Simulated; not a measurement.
A nudged elastic band was laid between two geometries of a periodic cell of 47 atoms, Si14SnO32 (host SiO2, host structure C2/c, dopant Sn, one Si atom removed).

Method: DFT r2SCAN, scalar-relativistic, plane waves, PAW. Settings: PAW set soft_1, cutoff 500 eV, k mesh 1x1x2, fermi-dirac smearing 0.02 eV, no spin polarisation.

```
movable images  : 2
climbing image  : no
spring          : 5.0 eV/Å²
optimiser       : quadratic models (default)
start path      : default
force threshold : 0.05 eV/Å
iteration limit : 21
end points      : relaxed
```

Initial state:

```xyz
47
Lattice="0.0980 6.1524 6.1548 0.0980 -6.1524 6.1548 7.0666 0.0000 0.0000" Properties=species:S:1:pos:R:3
Si 4.665 -4.645 6.592
Si 0.750 1.663 2.479
Si 6.093 -1.868 5.685
Si 2.979 -1.693 3.515
Si 3.735 1.163 3.300
Si 5.283 1.072 5.901
Si 7.153 -1.227 2.811
Si 5.640 4.853 6.484
O 1.676 3.307 6.232
O 0.040 3.019 2.932
O 1.094 -4.560 4.719
O 2.774 -1.637 7.623
O 6.822 1.539 5.823
O 2.149 1.491 3.251
O 4.173 4.339 6.832
O 1.682 -1.443 2.559
O 4.376 1.867 2.010
O 1.068 -4.292 6.953
O 6.592 -1.931 4.133
O 2.476 -1.681 5.035
O 6.913 0.380 2.850
O 5.745 -5.846 6.491
O 3.962 -0.446 3.220
O 5.151 -0.554 5.886
Si 1.105 1.884 6.663
Si 4.424 1.696 8.850
Sn 2.636 5.014 5.900
Si 6.504 -1.792 9.624
Si 0.265 1.071 9.552
Si 3.564 -1.116 8.927
Si 1.896 -1.059 6.400
O 5.281 -3.241 5.995
O 3.689 -3.084 3.205
O 4.448 1.679 4.651
O 6.573 4.290 7.665
O 3.359 -5.359 5.941
O 5.768 1.408 9.718
O 0.357 -1.565 6.571
O 5.143 -1.498 8.805
O 0.861 1.859 8.293
O 4.737 1.687 7.279
O 2.940 -1.775 10.242
O 6.139 4.283 5.057
O 3.395 0.485 9.095
O 2.030 0.564 6.353
O 0.447 -0.528 9.417
O 0.894 7.005 5.935
```

Final state:

```xyz
47
Lattice="0.0980 6.1524 6.1548 0.0980 -6.1524 6.1548 7.0666 0.0000 0.0000" Properties=species:S:1:pos:R:3
Si 4.853 -4.333 6.554
Si 0.822 1.672 2.608
Si 6.128 -1.590 5.796
Si 2.775 -1.728 3.503
Si 3.646 1.225 3.308
Si 5.345 1.267 5.835
Si 6.875 -1.100 2.893
Si 5.402 5.197 6.435
O 1.996 3.109 6.130
O -0.022 3.041 2.915
O 1.018 -4.815 4.592
O 2.713 -1.640 7.755
O 6.945 1.569 5.685
O 2.143 1.791 3.570
O 3.794 5.192 6.483
O 1.348 -1.608 2.727
O 4.232 1.732 1.921
O 1.463 -4.947 7.321
O 6.271 -1.775 4.212
O 2.573 -1.905 5.093
O 6.885 0.493 3.120
O 5.900 -5.562 6.303
O 3.637 -0.389 3.282
O 5.159 -0.323 6.104
Si 1.199 1.578 6.567
Si 4.517 1.911 8.669
Sn 2.310 6.473 5.711
Si 6.333 -1.868 9.708
Si 0.228 1.060 9.471
Si 3.414 -1.014 9.080
Si 2.059 -1.128 6.387
O 5.568 -2.914 6.445
O 3.528 -2.987 2.914
O 4.580 1.745 4.517
O 6.082 4.607 7.788
O 3.679 -4.455 5.479
O 5.869 1.816 9.530
O 0.468 -1.272 6.497
O 4.792 -1.841 9.239
O 0.958 1.657 8.127
O 4.824 2.109 7.090
O 2.485 -1.086 10.388
O 6.121 4.341 5.205
O 3.698 0.545 8.808
O 2.302 0.488 6.171
O -0.034 -0.512 9.195
O 1.204 4.062 6.430
```

(1) Which bonds break or form, and what moves?

(2) What energy profile does the band end with?

Results:

(1) The atom that moves furthest is O47, by 3.00 Å; four of its nearest neighbours are O11 1.44, O18 1.44, O22 2.35, O36 2.47 Å at the first end and O9 1.28, Si25 2.49, O43 2.49, O16 2.51 Å at the last.

(2) It did not converge within its limit. The highest image is number 2 of 0 to 3, 1.48 eV above the first end and 2.12 eV above the last; the last end lies 0.64 eV below the first. The band didn't meet its force threshold, so its energies are provisional: the largest band force was still 0.09 eV/Å, and over the last iterations the top moved between 1.48 and 1.51 eV. Neighbouring images lie up to 2.3 Å apart, so the band is torn or far too coarse. Limits of this set-up: coarse k mesh, no spin, though dangling bonds at a vacancy may carry it, a small cell, in which the defect meets its images, a typed lattice constant that wasn't relaxed here.

```
image  path coordinate (Å)  energy (eV)  O9–Sn27 (Å)  O11–O47 (Å)  O18–O47 (Å)
    0                 0.00         0.00         1.99         1.44         1.44
    1                 2.33         0.92         2.09         2.26         1.29
    2                 4.65         1.48         2.65         2.85         3.00
    3                 6.98        -0.64         3.40         3.89         3.42
```

Run time: 27 min on 4 threads of Arm Neoverse V1, with other jobs on the host, peak memory 4 GiB.
